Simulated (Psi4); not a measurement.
# BCl3 (boron trichloride): revPBE/6-311+G(d,p)

What is the vertical ionisation energy of BCl3 (boron trichloride) at revPBE/6-311+G**? 

Program for the calculation: Psi4 1.11.

1 further run of the same task is left out (it didn't finish).

### 1 The molecule

The species is BCl3 (4 atoms), meant as a singlet with charge 0. As SMILES, `ClB(Cl)Cl`. Geometry: relaxed at PBE0-D4/def2-TZVP.

Bond lengths: Cl1–B2 1.737 Å, B2–Cl3 1.737 Å, B2–Cl4 1.737 Å. Angles: Cl1–B2–Cl3 120.0°, Cl1–B2–Cl4 120.0°, Cl3–B2–Cl4 120.0°.

### 2 Energy and forces at revPBE/6-311+G(d,p)

File bcl3.inp:

```
memory 2200 MB

molecule {
  Cl    -0.257920     0.516440     1.638340
  B      0.000000     0.000000    -0.000010
  Cl     0.942010    -1.423060    -0.324000
  Cl    -0.684100     0.906610    -1.314320
  units angstrom
  symmetry c1
  no_reorient
  no_com
}

set basis 6-311+G**
set reference rks
set puream true
set e_convergence 1e-09
set d_convergence 1e-08
set scf_type pk
set dft_radial_points 99
set dft_spherical_points 590

e_tot, wfn = gradient("revpbe", return_wfn=True)
oeprop(wfn, "MAYER_INDICES", "QUADRUPOLE", "LOWDIN_CHARGES")
print_variables()
```

Run with:

```
$ psi4 bcl3.inp bcl3.out -n 1
```

bcl3.out:

```text
Psi4 1.11 release

gradient() will perform analytic gradient computation.

   => Loading Basis Set <=

    Name: 6-311+G**
    Role: ORBITAL
    Keyword: BASIS

         ---------------------------------------------------------
                                   SCF
                              RKS Reference
                        1 Threads,   2098 MiB Core
         ---------------------------------------------------------

  ==> Geometry <==

    Molecular point group: c1
    Full point group: C1

    Geometry (in Angstrom), charge = 0, multiplicity = 1:

       Center              X                  Y                   Z               Mass
    ------------   -----------------  -----------------  -----------------  -----------------
         CL          -0.257920000000     0.516440000000     1.638340000000    34.968852682000
         B            0.000000000000     0.000000000000    -0.000010000000    11.009305360000
         CL           0.942010000000    -1.423060000000    -0.324000000000    34.968852682000
         CL          -0.684100000000     0.906610000000    -1.314320000000    34.968852682000

  Running in c1 symmetry.

  Rotational constants: A =      0.10651  B =      0.10651  C =      0.05325 [cm^-1]
  Rotational constants: A =   3193.14334  B =   3193.02928  C =   1596.54315 [MHz]
  Nuclear repulsion =  230.173161754506793

  Charge       = 0
  Multiplicity = 1
  Electrons    = 56
  Nalpha       = 28
  Nbeta        = 28

  ==> Algorithm <==

  SCF Algorithm Type is PK.
  DIIS enabled.
  MOM disabled.
  Fractional occupation disabled.
  Guess Type is SAD.
  Energy threshold   = 1.00e-09
  Density threshold  = 1.00e-08
  Integral threshold = 1.00e-12

  ==> Primary Basis <==

  Basis Set: 6-311+G**
    Blend: 6-311+G**
    Number of shells: 52
    Number of basis functions: 112
    Number of Cartesian functions: 116
    Spherical Harmonics?: true
    Max angular momentum: 2

  ==> DFT Potential <==

   => LibXC <=

    Version 7.1.2

   => Composite Functional: REVPBE <=

    revPBE GGA Exchange-Correlation Functional

    Deriv               =              1
    GGA                 =           TRUE
    Meta                =          FALSE

    Exchange Hybrid     =          FALSE
    MP2 Hybrid          =          FALSE

   => Exchange Functionals <=

    1.0000   XC_GGA_X_PBE_R

   => Correlation Functionals <=

    1.0000     XC_GGA_C_PBE

   => LibXC Density Thresholds  <==

    XC_GGA_C_PBE:  1.00E-12
    XC_GGA_X_PBE_R:  1.00E-15

   => Molecular Quadrature <=

    Radial Scheme          =       TREUTLER
    Pruning Scheme         =           NONE
    Nuclear Scheme         =       TREUTLER

    Blocking Scheme        =         OCTREE
    BS radius alpha        =              1
    Pruning alpha          =              1
    Radial Points          =             99
    Spherical Points       =            590
    Total Points           =         226665
    Total Blocks           =           1807
    Max Points             =            256
    Max Functions          =             96
    Weights Tolerance      =       1.00E-15

  ==> Integral Setup <==

  Using in-core PK algorithm.
   Calculation information:
      Number of atoms:                   4
      Number of AO shells:              52
      Number of primitives:             97
      Number of atomic orbitals:       116
      Number of basis functions:       112

      Integral cutoff                 1.00e-12
      Number of threads:                 1

  Performing in-core PK
  Using 40049912 doubles for integral storage.
  We computed 761107 shell quartets total.
  Whereas there are 950131 unique shell quartets.

  ==> DiskJK: Disk-Based J/K Matrices <==

    J tasked:                  Yes
    K tasked:                   No
    wK tasked:                  No
    Memory [MiB]:             1200
    Schwarz Cutoff:          1E-12

  Cached 50.0% of DFT collocation blocks in 0.252 [GiB].

  Minimum eigenvalue in the overlap matrix is 2.5430155089E-03.
  Reciprocal condition number of the overlap matrix is 3.5807293628E-04.
    Using symmetric orthogonalization.

  ==> Pre-Iterations <==

  SCF Guess: Superposition of Atomic Densities via on-the-fly atomic UHF (no occupation information).

   -------------------------
    Irrep   Nso     Nmo
   -------------------------
     A        112     112
   -------------------------
    Total     112     112
   -------------------------

  ==> Iterations <==

                        Total Energy        Delta E     RMS |[F,P]|

   @RKS iter SAD: -1405.32961555095358   -1.40533e+03   0.00000e+00
   @RKS iter   1: -1405.21715269019865    1.12463e-01   4.69081e-03 DIIS/ADIIS
   @RKS iter   2: -1405.07719538042488    1.39957e-01   6.06713e-03 DIIS/ADIIS
   @RKS iter   3: -1405.33752415410413   -2.60329e-01   1.48330e-03 DIIS/ADIIS
   @RKS iter   4: -1405.35055264171092   -1.30285e-02   1.95167e-04 DIIS/ADIIS
   @RKS iter   5: -1405.35078665930314   -2.34018e-04   4.13468e-05 DIIS
   @RKS iter   6: -1405.35079814306323   -1.14838e-05   2.59717e-06 DIIS
   @RKS iter   7: -1405.35079819094949   -4.78863e-08   2.55959e-07 DIIS
   @RKS iter   8: -1405.35079819145449   -5.04997e-10   2.60345e-08 DIIS
   @RKS iter   9: -1405.35079819145380    6.82121e-13   2.48410e-08 DIIS
   @RKS iter  10: -1405.35079819145653   -2.72848e-12   3.22827e-10 DIIS
  Energy and wave function converged.

  ==> Post-Iterations <==

   Electrons on quadrature grid:
      Ntotal   =   56.0000003076 ; deviation = 3.076e-07

    Orbital Energies [Eh]
    ---------------------

    Doubly Occupied:

       1A   -100.730015     2A   -100.730012     3A   -100.730011
       4A     -9.213601     5A     -9.213598     6A     -9.213562
       7A     -7.031753     8A     -7.031749     9A     -7.031749
      10A     -7.025750    11A     -7.025746    12A     -7.025745
      13A     -7.023187    14A     -7.023183    15A     -7.023183
      16A     -6.654099    17A     -0.826392    18A     -0.778804
      19A     -0.778799    20A     -0.486504    21A     -0.418779
      22A     -0.418777    23A     -0.374301    24A     -0.316166
      25A     -0.316164    26A     -0.312684    27A     -0.312681
      28A     -0.282753

    Virtual:

      29A     -0.094516    30A     -0.023937    31A      0.016646
      32A      0.016646    33A      0.019202    34A      0.027185
      35A      0.047881    36A      0.047884    37A      0.071962
      38A      0.077802    39A      0.077803    40A      0.111926
      41A      0.111927    42A      0.112197    43A      0.122302
      44A      0.122304    45A      0.122436    46A      0.136650
      47A      0.162920    48A      0.162921    49A      0.313033
      50A      0.313037    51A      0.330684    52A      0.389144
      53A      0.419756    54A      0.427288    55A      0.427289
      56A      0.441309    57A      0.441312    58A      0.464019
      59A      0.487769    60A      0.498022    61A      0.498024
      62A      0.501217    63A      0.501220    64A      0.741645
      65A      0.741648    66A      0.746938    67A      0.771724
      68A      0.773407    69A      0.773410    70A      0.802223
      71A      0.821229    72A      0.821235    73A      0.844806
      74A      0.844812    75A      0.856033    76A      0.872906
      77A      0.971531    78A      1.165681    79A      1.165693
      80A      1.203494    81A      1.203499    82A      1.349470
      83A      1.467563    84A      1.467569    85A      1.716604
      86A      2.165473    87A      2.176310    88A      2.176312
      89A      2.178262    90A      2.178279    91A      2.237672
      92A      2.261686    93A      2.261690    94A      2.433368
      95A      2.444442    96A      2.444453    97A      9.479354
      98A      9.635979    99A      9.635989   100A     13.906673
     101A     25.630518   102A     25.636756   103A     25.636765
     104A     25.799705   105A     25.813926   106A     25.813933
     107A     26.049872   108A     26.049879   109A     26.273159
     110A    214.750684   111A    214.912086   112A    214.912097

    Final Occupation by Irrep:
              A
    DOCC [    28 ]
    NA   [    28 ]
    NB   [    28 ]

  @RKS Final Energy: -1405.35079819145653

   => Energetics <=

    Nuclear Repulsion Energy =            230.1731617545067934
    One-Electron Energy =               -2397.3378109443756330
    Two-Electron Energy =                 850.3698037264719005
    DFT Exchange-Correlation Energy =     -88.5559527280598644
    Empirical Dispersion Energy =           0.0000000000000000
    VV10 Nonlocal Energy =                  0.0000000000000000
    Total Energy =                      -1405.3507981914565335

Computation Completed

Properties will be evaluated at   0.000000,   0.000000,   0.000000 [a0]

Properties computed using the SCF density matrix

 Multipole Moments:

 ------------------------------------------------------------------------------------
     Multipole            Electronic (a.u.)      Nuclear  (a.u.)        Total (a.u.)
 ------------------------------------------------------------------------------------

 L = 1.  Multiply by 2.5417464519 to convert [e a0] to [Debye]
 Dipole X            :          0.0002978           -0.0003213           -0.0000235
 Dipole Y            :          0.0003558           -0.0003213            0.0000345
 Dipole Z            :         -0.0005912            0.0005480           -0.0000432
 Magnitude           :                                                    0.0000601

 ------------------------------------------------------------------------------------

	total time  =         15 seconds =       0.25 minutes

         ------------------------------------------------------------
                                   SCF GRAD
         ------------------------------------------------------------

  ==> Geometry <==

    Molecular point group: c1
    Full point group: C1

    Geometry (in Angstrom), charge = 0, multiplicity = 1:

       Center              X                  Y                   Z               Mass
    ------------   -----------------  -----------------  -----------------  -----------------
         CL          -0.257920000000     0.516440000000     1.638340000000    34.968852682000
         B            0.000000000000     0.000000000000    -0.000010000000    11.009305360000
         CL           0.942010000000    -1.423060000000    -0.324000000000    34.968852682000
         CL          -0.684100000000     0.906610000000    -1.314320000000    34.968852682000

  Nuclear repulsion =  230.173161754506793

  ==> Basis Set <==

  Basis Set: 6-311+G**
    Blend: 6-311+G**
    Number of shells: 52
    Number of basis functions: 112
    Number of Cartesian functions: 116
    Spherical Harmonics?: true
    Max angular momentum: 2

  ==> DirectJKGrad: Integral-Direct SCF Gradients <==

    Gradient:                    1
    J tasked:                  Yes
    K tasked:                   No
    wK tasked:                  No
    Integrals threads:           1
    Schwarz Cutoff:          1E-12

  ==> DFT Potential <==

   => LibXC <=

    Version 7.1.2

   => Composite Functional: REVPBE <=

    revPBE GGA Exchange-Correlation Functional

    Deriv               =              1
    GGA                 =           TRUE
    Meta                =          FALSE

    Exchange Hybrid     =          FALSE
    MP2 Hybrid          =          FALSE

   => Exchange Functionals <=

    1.0000   XC_GGA_X_PBE_R

   => Correlation Functionals <=

    1.0000     XC_GGA_C_PBE

   => LibXC Density Thresholds  <==

    XC_GGA_C_PBE:  1.00E-12
    XC_GGA_X_PBE_R:  1.00E-15

   => Molecular Quadrature <=

    Radial Scheme          =       TREUTLER
    Pruning Scheme         =           NONE
    Nuclear Scheme         =       TREUTLER

    Blocking Scheme        =         OCTREE
    BS radius alpha        =              1
    Pruning alpha          =              1
    Radial Points          =             99
    Spherical Points       =            590
    Total Points           =         226665
    Total Blocks           =           1807
    Max Points             =            256
    Max Functions          =             96
    Weights Tolerance      =       1.00E-15

  -Total Gradient:
     Atom            X                  Y                   Z
    ------   -----------------  -----------------  -----------------
       1        0.001873669114    -0.003752946374    -0.011911306396
       2       -0.000003547938     0.000005913878    -0.000006874421
       3       -0.006843242937     0.010337577392     0.002356283088
       4        0.004973916232    -0.006591552415     0.009563984832

	total time  =          9 seconds =       0.15 minutes

Properties will be evaluated at   0.000000,   0.000000,   0.000000 [a0]
OEProp: No title given, name of density matrix used for the following properties is 'SCF density'

 Multipole Moments:

 ------------------------------------------------------------------------------------
     Multipole            Electronic (a.u.)      Nuclear  (a.u.)        Total (a.u.)
 ------------------------------------------------------------------------------------

 L = 1.  Multiply by 2.5417464519 to convert [e a0] to [Debye]
 Dipole X            :          0.0002978           -0.0003213           -0.0000235
 Dipole Y            :          0.0003558           -0.0003213            0.0000345
 Dipole Z            :         -0.0005912            0.0005480           -0.0000432
 Magnitude           :                                                    0.0000601

 L = 2.  Multiply by 1.3450342976 to convert [e a0^2] to [Debye ang]
 Quadrupole XX       :       -118.1312336           86.3207518          -31.8104818
 Quadrupole XY       :        127.4803312         -127.1196610            0.3606703
 Quadrupole XZ       :        -10.4320648           10.4026016           -0.0294633
 Quadrupole YY       :       -221.1318610          189.0299579          -32.1019031
 Quadrupole YZ       :         -7.0378571            7.0178623           -0.0199948
 Quadrupole ZZ       :       -306.5360631          274.1924545          -32.3436086
 Traceless XX        :         97.1351523          -96.8603029            0.2748494
 Traceless YY        :         -5.8654751            5.8489032           -0.0165720
 Traceless ZZ        :        -91.2696772           91.0113998           -0.2582774

 ------------------------------------------------------------------------------------
  Lowdin Charges: (a.u.)
   Center  Symbol    Alpha    Beta     Spin     Total
       1    CL     8.36896  8.36896  0.00000  0.26208
       2     B     2.89313  2.89313  0.00000 -0.78626
       3    CL     8.36896  8.36896  0.00000  0.26207
       4    CL     8.36895  8.36895  0.00000  0.26211

  Total alpha = 28.00000, Total beta = 28.00000, Total charge =  0.00000

  Mayer Bond Indices:

  Irrep: 1 Size: 4 x 4

                 1                   2                   3                   4

    1     0.00000000000000     1.45566883459258    -0.13833428312677    -0.13833850956046
    2     1.45566883459258     0.00000000000000     1.45565251499402     1.45566857154298
    3    -0.13833428312677     1.45565251499402     0.00000000000000    -0.13833545245135
    4    -0.13833850956046     1.45566857154298    -0.13833545245135     0.00000000000000

  Atomic Valences:

 #  #
 Irrep: 1
      1:    1.178996041905348
      2:    4.366989921129575
      3:    1.178982779415899
      4:    1.178994609531174

  Variable Map:
  ----------------------------------------------------------------------------
  "CURRENT ENERGY"              =>   -1405.350798191457
  "CURRENT REFERENCE ENERGY"    =>   -1405.350798191457
  "DD SOLVATION ENERGY"         =>       0.000000000000
  "DFT FUNCTIONAL TOTAL ENERGY" =>   -1405.350798191457
  "DFT TOTAL ENERGY"            =>   -1405.350798191457
  "DFT VV10 ENERGY"             =>       0.000000000000
  "DFT XC ENERGY"               =>     -88.555952728060
  "GRID ELECTRONS ALPHA"        =>      28.000000153797
  "GRID ELECTRONS BETA"         =>      28.000000153797
  "GRID ELECTRONS TOTAL"        =>      56.000000307595
  "NUCLEAR REPULSION ENERGY"    =>     230.173161754507
  "ONE-ELECTRON ENERGY"         =>   -2397.337810944376
  "PCM POLARIZATION ENERGY"     =>       0.000000000000
  "PE ENERGY"                   =>       0.000000000000
  "SCF ITERATION ENERGY"        =>   -1405.350798191457
  "SCF ITERATIONS"              =>      10.000000000000
  "SCF TOTAL ENERGY"            =>   -1405.350798191457
  "TWO-ELECTRON ENERGY"         =>     850.369803726472
  "XC GRID RADIAL POINTS"       =>      99.000000000000
  "XC GRID SPHERICAL POINTS"    =>     590.000000000000
  "XC GRID TOTAL POINTS"        =>  226665.000000000000

  Array Variable Map:
  ----------------------------------------------------------------------------
  "CURRENT DIPOLE"              =>      -0.000023495889 ... -0.000043176753 1 by 3
  "CURRENT GRADIENT"            =>       0.001873669114 ... 0.009563984832 4 by 3
  "DFT TOTAL GRADIENT"          =>       0.001873669114 ... 0.009563984832 4 by 3
  "DIPOLE"                      =>      -0.000023495889 ... -0.000043176753 1 by 3
  "QUADRUPOLE"                  =>     -31.810481787065 ... -32.343608588413 1 by 6
  "SCF DIPOLE"                  =>      -0.000023495889 ... -0.000043176753 1 by 3
  "SCF TOTAL ENERGIES"          =>   -1405.329615550954 ... -1405.350798191457 1 by 11
  "SCF TOTAL GRADIENT"          =>       0.001873669114 ... 0.009563984832 4 by 3

    Psi4 run time: 0:00:23.47
```

It took 26 s on 1 thread of Intel Xeon Platinum 8259CL at 2.50GHz (Skylake/Cascade Lake), shared host; peak memory 0.77 GiB.

(Continued in part 2 of 2.)
